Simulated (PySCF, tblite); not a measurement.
# C5H6BBrO: geometry, infrared bands and NMR shifts

Wanted: the infrared bands and NMR shifts of C5H6BBrO (`BCO/C(C#C)=C\Br`), by calculation.

The runs use tblite 0.8.0 and PySCF 2.14.0, with density-fitted response routines of our own; the level of theory stands in each step. All values are computed, except where a source is named. Atoms count from 0, in the outputs and in this text.

### Step 1. The molecule as given

14 atoms, charge 0, multiplicity 1; geometry from: force field or distance geometry start.

Bonds of the start (Å): B0–C1 1.62, C1–O2 1.41, O2–C3 1.41, C3–C4 1.46, C4–C5 1.21, C3–C6 1.32, C6–Br7 1.92, B0–H8 1.20, B0–H9 1.17, C1–H10 1.11, C1–H11 1.09, C5–H12 1.06, C6–H13 1.09.

### Step 2. Geometry optimisation with GFN2-xTB

Job settings and geometry (Å):

```
{"job": {"kind": "relax", "xc": "GFN2-xTB", "basis": "xTB"}, "charge": 0, "multiplicity": 1}
B      2.750000    -0.196000     0.023200
C      1.274000     0.050600    -0.606100
O      0.377300     0.100000     0.486600
C     -1.006700     0.308600     0.321900
C     -1.796600    -0.916700     0.240500
C     -2.445900    -1.937300     0.164000
C     -1.557700     1.502600     0.273400
Br    -0.512800     3.110300     0.409700
H      2.859200     0.146900     1.170500
H      3.370600    -1.122900    -0.333600
H      1.249000     1.016700    -1.152700
H      1.106900    -0.772500    -1.300000
H     -3.025100    -2.827500     0.128000
H     -2.642900     1.536500     0.152500
```

Started as:

```console
$ OMP_NUM_THREADS=1 python probes_run.py task.json out
```

The driver reads the jobs from task.json and runs them one after another.

The log of the run:

```text
step      E/eV     max force
  0    -625.89581    2.685
  1    -626.03374    1.705
  2    -626.11512    1.925
  3    -626.16563    1.848
  4    -626.22527    0.628
  5    -626.24410    0.338
  6    -626.25433    0.338
  7    -626.26520    0.300
  8    -626.27880    0.323
  9    -626.29133    0.322
 10    -626.30122    0.282
 11    -626.30976    0.296
 12    -626.31820    0.267
 13    -626.32671    0.283
 14    -626.33376    0.256
 15    -626.33904    0.205
 16    -626.34477    0.203
 17    -626.35148    0.234
 18    -626.35825    0.272
 19    -626.36497    0.272
 20    -626.37225    0.236
 21    -626.38087    0.275
 22    -626.39098    0.301
 23    -626.40131    0.253
 24    -626.40978    0.225
 25    -626.41593    0.196
 26    -626.42057    0.186
 27    -626.42464    0.202
 28    -626.42856    0.190
 29    -626.43325    0.216
 30    -626.43864    0.199
 31    -626.44412    0.157
 32    -626.44689    0.123
 33    -626.44961    0.124
 34    -626.45168    0.123
 35    -626.45385    0.126
 36    -626.45558    0.138
 37    -626.45678    0.091
 38    -626.45775    0.090
 39    -626.45912    0.094
 40    -626.46057    0.107
 41    -626.46250    0.108
 42    -626.46427    0.133
 43    -626.46626    0.158
 44    -626.46861    0.139
 45    -626.47125    0.114
 46    -626.47374    0.129
 47    -626.47586    0.129
 48    -626.47778    0.121
 49    -626.48001    0.115
 50    -626.48297    0.166
 51    -626.48574    0.264
 52    -626.49004    0.191
 53    -626.49377    0.148
 54    -626.49807    0.155
 55    -626.50256    0.211
 56    -626.50943    0.235
 57    -626.51689    0.238
 58    -626.52423    0.235
 59    -626.52253    0.422
 60    -626.53213    0.229
 61    -626.53536    0.181
 62    -626.54126    0.164
 63    -626.54417    0.167
 64    -626.54761    0.127
 65    -626.55059    0.129
 66    -626.55355    0.249
 67    -626.55837    0.236
 68    -626.56430    0.223
 69    -626.57175    0.208
 70    -626.57647    0.265
 71    -626.58132    0.197
 72    -626.58602    0.111
 73    -626.58851    0.137
 74    -626.58949    0.092
 75    -626.59069    0.087
 76    -626.59302    0.077
 77    -626.59470    0.123
 78    -626.59576    0.086
 79    -626.59651    0.067
 80    -626.59706    0.068
 81    -626.59767    0.070
 82    -626.59816    0.081
 83    -626.59863    0.047
 84    -626.59889    0.043
 85    -626.59914    0.056
 86    -626.59929    0.034
 87    -626.59942    0.034
 88    -626.59949    0.021
 89    -626.59954    0.019
 90    -626.59959    0.018
 91    -626.59964    0.019
 92    -626.59970    0.020
 93    -626.59977    0.023
 94    -626.59984    0.020
 95    -626.59989    0.017
 96    -626.59995    0.021
 97    -626.60002    0.029
 98    -626.60013    0.030
 99    -626.60026    0.030
100    -626.60040    0.031
101    -626.60053    0.033
102    -626.60069    0.033
103    -626.60089    0.033
104    -626.60112    0.038
105    -626.60135    0.079
106    -626.60152    0.122
107    -626.60181    0.046
108    -626.60217    0.096
109    -626.60259    0.089
110    -626.60293    0.047
111    -626.60324    0.050
112    -626.60353    0.059
113    -626.60387    0.055
114    -626.60410    0.034
115    -626.60434    0.039
116    -626.60461    0.042
117    -626.60511    0.056
118    -626.60575    0.069
119    -626.60651    0.064
120    -626.60694    0.087
121    -626.60737    0.045
122    -626.60765    0.033
123    -626.60793    0.032
124    -626.60813    0.029
125    -626.60840    0.037
126    -626.60867    0.056
127    -626.60898    0.065
128    -626.60931    0.053
129    -626.60964    0.039
130    -626.60998    0.047
131    -626.61048    0.069
132    -626.61157    0.107
133    -626.61313    0.150
134    -626.61506    0.209
135    -626.61744    0.173
136    -626.61904    0.244
137    -626.62233    0.171
138    -626.62427    0.088
139    -626.62481    0.206
140    -626.62656    0.123
141    -626.62809    0.086
142    -626.62991    0.081
143    -626.63156    0.127
144    -626.63284    0.098
145    -626.63408    0.072
146    -626.63520    0.090
147    -626.63570    0.076
148    -626.63593    0.152
149    -626.63696    0.077
150    -626.63759    0.044
151    -626.63846    0.074
152    -626.63883    0.135
153    -626.63930    0.112
154    -626.63966    0.042
155    -626.63985    0.020
156    -626.63994    0.030
157    -626.63999    0.032
158    -626.64007    0.038
159    -626.64013    0.024
160    -626.64019    0.016
161    -626.64023    0.017
162    -626.64026    0.013
163    -626.64029    0.013
164    -626.64032    0.015
165    -626.64035    0.017
166    -626.64039    0.017
167    -626.64042    0.018
168    -626.64044    0.012
169    -626.64045    0.008
```

The steps of the relaxation: (not every step is listed)

```tsv
step	energy from step 0 (eV)	largest force (eV/Å)
0	0.0000	2.6854
1	-0.1379	1.7048
2	-0.2193	1.9248
3	-0.2698	1.8485
4	-0.3295	0.6279
5	-0.3483	0.3377
6	-0.3585	0.3375
7	-0.3694	0.3000
8	-0.3830	0.3229
23	-0.5055	0.2534
38	-0.5619	0.0900
53	-0.5980	0.1482
68	-0.6685	0.2233
83	-0.7028	0.0474
98	-0.7043	0.0299
113	-0.7081	0.0552
128	-0.7135	0.0535
143	-0.7358	0.1271
158	-0.7443	0.0381
164	-0.7445	0.0153
165	-0.7445	0.0173
166	-0.7446	0.0170
167	-0.7446	0.0179
168	-0.7446	0.0121
169	-0.7446	0.0077
```

Distances of close pairs at the start and the end, largest changes first:

```tsv
bond	before (Å)	after (Å)	change (Å)
O2–C3	1.409	1.353	-0.056
B0–C1	1.623	1.570	-0.053
C3–C4	1.460	1.420	-0.040
C6–Br7	1.922	1.883	-0.039
B0–H8	1.202	1.164	-0.038
C3–C6	1.316	1.342	+0.026
C6–H13	1.092	1.074	-0.018
C5–H12	1.063	1.049	-0.013
```

The next job starts from the end point, and lists it.

### Step 3. Infrared spectrum with GFN2-xTB

Job settings and geometry (Å):

```
{"job": {"kind": "ir", "xc": "GFN2-xTB", "basis": "xTB"}, "charge": 0, "multiplicity": 1}
B      2.717227    -0.206550    -0.099137
C      1.167773    -0.453125    -0.161563
O      0.407892     0.691534     0.203534
C     -0.941275     0.592827     0.194058
C     -1.585235    -0.618811    -0.173024
C     -2.100658    -1.656539    -0.490214
C     -1.703571     1.644139     0.532400
Br    -0.936685     3.289777     1.031507
H      3.142401     0.825029     0.233219
H      3.412979    -1.094910    -0.392857
H      0.876339    -0.779128    -1.172815
H      0.898482    -1.296088     0.495470
H     -2.579132    -2.550004    -0.762081
H     -2.777215     1.611375     0.539338
```

The log of the run:

```text
mode    cm-1     km/mol
  1      60.1      0.38
  2      77.5      0.13
  3      81.4      3.32
  4     118.5      0.21
  5     128.5      2.65
  6     213.2      2.41
  7     222.2      6.99
  8     312.0      0.08
  9     346.5      0.71
 10     378.1      0.53
 11     527.5      0.01
 12     556.7      6.14
 13     562.7      0.20
 14     662.0     30.95
 15     666.1      2.64
 16     681.2     10.32
 17     719.6     15.43
 18     758.9      6.06
 19     853.8    176.61
 20     887.3     30.29
 21     955.8     16.06
 22    1091.2     58.44
 23    1146.3     43.99
 24    1169.3     40.39
 25    1191.4     17.58
 26    1273.7    226.99
 27    1294.8      2.21
 28    1430.2     28.98
 29    1605.5     72.66
 30    2243.6     11.26
 31    2673.4     71.85
 32    2728.1     83.95
 33    2839.4     27.92
 34    2879.2     44.20
 35    3132.5      9.92
 36    3392.0     16.77
```

The strongest bands and the atoms that carry them (share of the mass-weighted mode):

```tsv
cm⁻¹	km/mol	atoms
854	176.6	H8 30 %, B0 27 %, H9 24 %
1091	58.4	C1 42 %, O2 38 %
1146	44.0	H13 70 %, C3 14 %
1274	227.0	C3 58 %, H13 17 %, O2 16 %
1606	72.7	C3 58 %, C6 39 %
2673	71.8	H9 64 %, H8 32 %
2728	84.0	H8 60 %, H9 28 %, B0 11 %
2879	44.2	H10 53 %, H11 43 %
```

### Step 4. Nuclear shieldings: PBE0/pcSseg-1

Settings changed since step 3:

```diff
@@ -1,2 +1,2 @@
-{"job": {"kind": "ir", "xc": "GFN2-xTB", "basis": "xTB"}, "charge": 0, "multiplicity": 1}
+{"job": {"kind": "nmr", "xc": "PBE0", "basis": "pcSseg-1"}, "charge": 0, "multiplicity": 1}
 B      2.717227    -0.206550    -0.099137
```

With the program's defaults for keys left out, this is: GIAO PBE0/pcSseg-1 NMR shielding, non-relativistic, gas phase.

The log of the run:

```text
coarse grid: 58424 points
cycle   1  E = -2867.2019162906  dE = -7.951e-02  |g| = 8.679e-01  |ddm| = 3.790e+00
cycle   2  E = -2867.1504960979  dE =  5.142e-02  |g| = 8.453e-01  |ddm| = 1.473e+00
cycle   3  E = -2867.2474244624  dE = -9.693e-02  |g| = 3.397e-01  |ddm| = 1.134e+00
cycle   4  E = -2867.2681359524  dE = -2.071e-02  |g| = 8.638e-02  |ddm| = 3.266e-01
cycle   5  E = -2867.2694479297  dE = -1.312e-03  |g| = 3.631e-02  |ddm| = 9.021e-02
cycle   6  E = -2867.2697640693  dE = -3.161e-04  |g| = 1.061e-02  |ddm| = 3.475e-02
cycle   7  E = -2867.2697881253  dE = -2.406e-05  |g| = 3.979e-03  |ddm| = 1.109e-02
cycle   8  E = -2867.2697917536  dE = -3.628e-06  |g| = 1.030e-03  |ddm| = 3.733e-03
final grid: 123768 points
cycle   9  E = -2867.2698227092  dE =  4.140e-07  |g| = 1.670e-03  |ddm| = 2.874e-03
cycle  10  E = -2867.2698210504  dE =  1.659e-06  |g| = 3.052e-03  |ddm| = 4.059e-03
cycle  11  E = -2867.2698233950  dE = -2.345e-06  |g| = 3.541e-04  |ddm| = 2.553e-03
cycle  12  E = -2867.2698234231  dE = -2.810e-08  |g| = 5.987e-05  |ddm| = 3.546e-04
cycle  13  E = -2867.2698234240  dE = -8.235e-10  |g| = 1.345e-05  |ddm| = 5.815e-05
converged SCF energy = -2867.2698234240

GIAO shielding tensors (ppm)
atom      isotropic    diamagn.    paramagn.     s11        s22        s33       span
  0 B       12.162     189.849    -177.686    -62.084    -28.691    127.262    189.347
  1 C      108.784     248.276    -139.492     90.551     92.769    143.033     52.482
  2 O      216.496     397.208    -180.713    135.541    250.720    263.227    127.686
  3 C       37.695     247.077    -209.381    -58.485     71.808     99.763    158.248
  4 C      106.960     257.111    -150.151     12.275     12.859    295.746    283.471
  5 C       92.169     257.658    -165.489     25.202     52.349    198.955    173.753
  6 C       69.250     252.597    -183.347    -13.207     92.905    128.052    141.259
  7 Br    2162.522    3121.334    -958.812   1586.809   2218.895   2681.862   1095.053
  8 H       23.486      28.591      -5.105     15.360     26.858     28.240     12.880
  9 H       23.907      28.247      -4.340     16.602     26.980     28.140     11.538
 10 H       26.814      29.998      -3.184     22.985     24.637     32.819      9.835
 11 H       26.850      30.001      -3.151     23.035     24.694     32.820      9.784
 12 H       28.579      33.383      -4.804     24.570     25.062     36.104     11.534
 13 H       25.677      29.199      -3.523     19.939     26.104     30.987     11.048
```

It took 70 s on 1 thread of Arm Neoverse N1, shared host; peak memory 0.98 GiB.

The references, computed at this level on geometries of the same kind, shield at (ppm): 1H TMS 31.72, 13C TMS 186.9, 17O H2O 336.1, 11B BF3·OEt2 100.1, 79Br HBr 2622. Their shielding less the atom's gives the shift. The references are single molecules in the gas phase, so shifts against H2O, NH3, PH3, H3PO4 or CFCl3 are not on the usual liquid scales and can be off by tens of ppm. Atoms listed in one row are averaged.

```tsv
atoms	environment	σ (ppm)	δ (ppm)	δ scaled to CDCl3
C3	alkene carbon bearing oxygen	37.7	149.2	143.7
C6	β carbon of an enol-ether or enamine type C=C	69.3	117.7	98.1
C5	terminal alkyne carbon	92.2	94.8	90.6
C4	alkyne carbon	107.0	80.0	76.1
C1	sp3 CH2 bonded to B and O	108.8	78.1	74.4
H8, H9	hydrogen on a boron bonded to C	23.70	8.02	–
H13	hydrogen on a β carbon of an enol-ether or enamine type C=C	25.68	6.04	5.80
H10, H11	hydrogen on an sp3 CH2 bonded to B and O	26.83	4.89	4.71
H12	hydrogen on a terminal alkyne carbon	28.58	3.14	3.06
B0	boron bonded to C, 2 H	12.2	87.9	–
O2	ether oxygen	216.5	119.6	–
Br7	bromine bonded to C	2163	460	–
```

The scaled column applies a straight-line fit of computed shieldings to shifts measured in CDCl3, with any fitted terms for Cl, Br or S neighbours (root-mean-square error 0.16 ppm for H, 1.9 ppm for C).

The run also stored atomic charges by several schemes (e):

```tsv
atoms	Mulliken	IAO	Hirshfeld	ESP fit
B0	0.21	0.09	0.18	0.42
C1	-0.15	-0.21	-0.06	0.03
O2	-0.47	-0.32	-0.10	-0.46
C3	0.26	0.18	0.06	0.82
C4	0.24	-0.05	-0.04	-0.28
C5	-0.31	-0.21	-0.09	-0.30
C6	-0.21	-0.28	-0.08	-0.73
Br7	-0.08	0.04	-0.02	0.03
```

Mayer bond orders: B0–C1 1.01, C1–O2 0.83, O2–C3 1.07, C3–C4 1.01, C4–C5 2.38, C3–C6 1.61, C6–Br7 1.12.

Orbitals, density, ELF and potential are computed afterwards from the orbital file.

Frontier orbitals at PBE0/pcSseg-1, with the share of their density that lies nearest to each atom:

```tsv
orbital	energy (eV)	lies on
HOMO	-6.39	C6 25 %; Br7 25 %; C3 15 %
LUMO	-1.72	B0 53 %; H8, H9 about 15 % each
```

ELF in a plane through or near 12 of the atoms.

Ten even steps from ' ' (0.00) to '@' (1.00):
```
                                                        
                                                        
                            ..::--==++++--              
                        ..==####++==%%%%##==            
                        ::**%%##++**--%%##==            
            --==--        ::##%%::::==++::              
        ::@@@@@@@@++    ..    ::++%%##--::..            
        ++@@@@@@@@##  ==%%%%--  --..::%%@@@@@@::        
        ..**@@@@@@++::==**--##====%%==%%@@@@@@--        
        ++****--++##%%++%%####::++==..  --==..          
      **@@@@@@##--@@++##==::..**@@##++::                
      ##@@@@@@@@==----****..  ++::==####++::            
      ..%%@@@@++      ::..  ::##%%++**##++--            
          ....              ::******..**==..            
                            ..--**@@@@@@##..            
                                ==@@@@@@%%..            
                                  %%@@@@==              
                                                        
                                                        
                                                        
```
The map spans 12.3 Å across and 11.7 Å up, centred on the molecule. Atoms in the plane (x, y in Å): B0 (-2.7, 0.2), C1 (-1.2, -0.3), O2 (-0.3, 0.8), C3 (1.0, 0.5), C4 (1.5, -0.9), C5 (1.8, -2.0), C6 (2.0, 1.4), Br7 (1.5, 3.3), H8 (-3.0, 1.4), H9 (-3.6, -0.6), H12 (2.1, -3.0), H13 (3.0, 1.2).

log10 of the density (e/Å³) in the same plane.

Values, 10 rows by 14 columns:
```
-4.0 -4.0 -4.0 -4.0 -4.0 -4.0 -4.0 -3.7 -3.2 -3.2 -3.8 -4.0 -4.0 -4.0
-4.0 -4.0 -4.0 -4.0 -4.0 -4.0 -2.9 -1.8 -1.2 -1.2 -1.9 -3.1 -4.0 -4.0
-4.0 -4.0 -3.8 -3.2 -3.2 -3.5 -1.9 -0.6  1.2  0.4 -1.0 -2.3 -4.0 -4.0
-4.0 -3.7 -2.3 -1.3 -1.3 -2.1 -1.4 -1.1 -0.3 -0.1 -0.9 -2.0 -3.7 -4.0
-4.0 -3.1 -1.6 -0.2  0.0 -0.7  0.7  0.5  0.4  0.1 -0.1 -1.3 -3.4 -4.0
-4.0 -2.6 -0.8  0.2 -0.1  0.3  0.0 -0.6  0.2 -0.4 -1.5 -2.6 -4.0 -4.0
-4.0 -3.1 -1.8 -1.3 -1.7 -1.3 -1.1 -1.1  0.1  0.2 -1.0 -2.3 -4.0 -4.0
-4.0 -4.0 -3.5 -3.2 -3.3 -3.1 -2.7 -1.8 -0.6  0.3 -1.0 -2.6 -4.0 -4.0
-4.0 -4.0 -4.0 -4.0 -4.0 -4.0 -4.0 -3.1 -2.1 -1.4 -2.1 -3.5 -4.0 -4.0
-4.0 -4.0 -4.0 -4.0 -4.0 -4.0 -4.0 -4.0 -4.0 -4.0 -4.0 -4.0 -4.0 -4.0
```
The map spans 12.3 Å across and 11.7 Å up, centred on the molecule. Atoms in the plane (x, y in Å): B0 (-2.7, 0.2), C1 (-1.2, -0.3), O2 (-0.3, 0.8), C3 (1.0, 0.5), C4 (1.5, -0.9), C5 (1.8, -2.0), C6 (2.0, 1.4), Br7 (1.5, 3.3), H8 (-3.0, 1.4), H9 (-3.6, -0.6), H12 (2.1, -3.0), H13 (3.0, 1.2).

On the surface of density 0.002 e/bohr³ the electrostatic potential runs from -1.32 V near O2 to 1.83 V near B0.

### Step 5. Outcome

```
                                                              quantity                               value
                             strongest single infrared mode (GFN2-xTB)               1274 cm⁻¹, 227 km/mol
                                          zero-point energy (GFN2-xTB)                       57.0 kcal/mol
                                13C shifts against TMS (PBE0/pcSseg-1)  149.2, 117.7, 94.8, 80.0, 78.1 ppm
1H shifts against TMS (PBE0/pcSseg-1, means over atoms taken as alike)          8.02, 6.04, 4.89, 3.14 ppm
                           11B shifts against BF3·OEt2 (PBE0/pcSseg-1)                            87.9 ppm
                                17O shifts against H2O (PBE0/pcSseg-1)                           119.6 ppm
                               79Br shifts against HBr (PBE0/pcSseg-1)                             460 ppm
                                 surface potential, least and greatest                  -1.32 V and 1.83 V
```

Over 169 steps the energy fell by 0.745 eV; of the close pairs, O2–C3 changed most, 1.409 to 1.353 Å. All 36 modes are real, so the xTB geometry is a minimum. The strongest single mode, at 1274 cm⁻¹, moves mainly C3. Unscaled tight-binding wavenumbers are off by several per cent, some by more. Its intensities can rank the bands wrongly. C6 stands next to heavy halogen, whose spin-orbit shielding this run leaves out, so the computed shift lies too far downfield, most of all for carbon beside Br or I. The most deshielded carbon is C3 (alkene carbon bearing oxygen), at 149.2 ppm: an sp2 carbon further deshielded by the attached heteroatom. At PBE0/pcSseg-1: The widest tensor belongs to Br7: span 1095 ppm, with a paramagnetic part of -959 ppm. At PBE0/pcSseg-1, counted by nearest atom on the grid, the HOMO lies on C6 25 %; Br7 25 %, the LUMO on B0 53 %; H8, H9 about 15 % each. Spin-orbit coupling is left out, which matters for shieldings and couplings at and beside the heavy atoms.
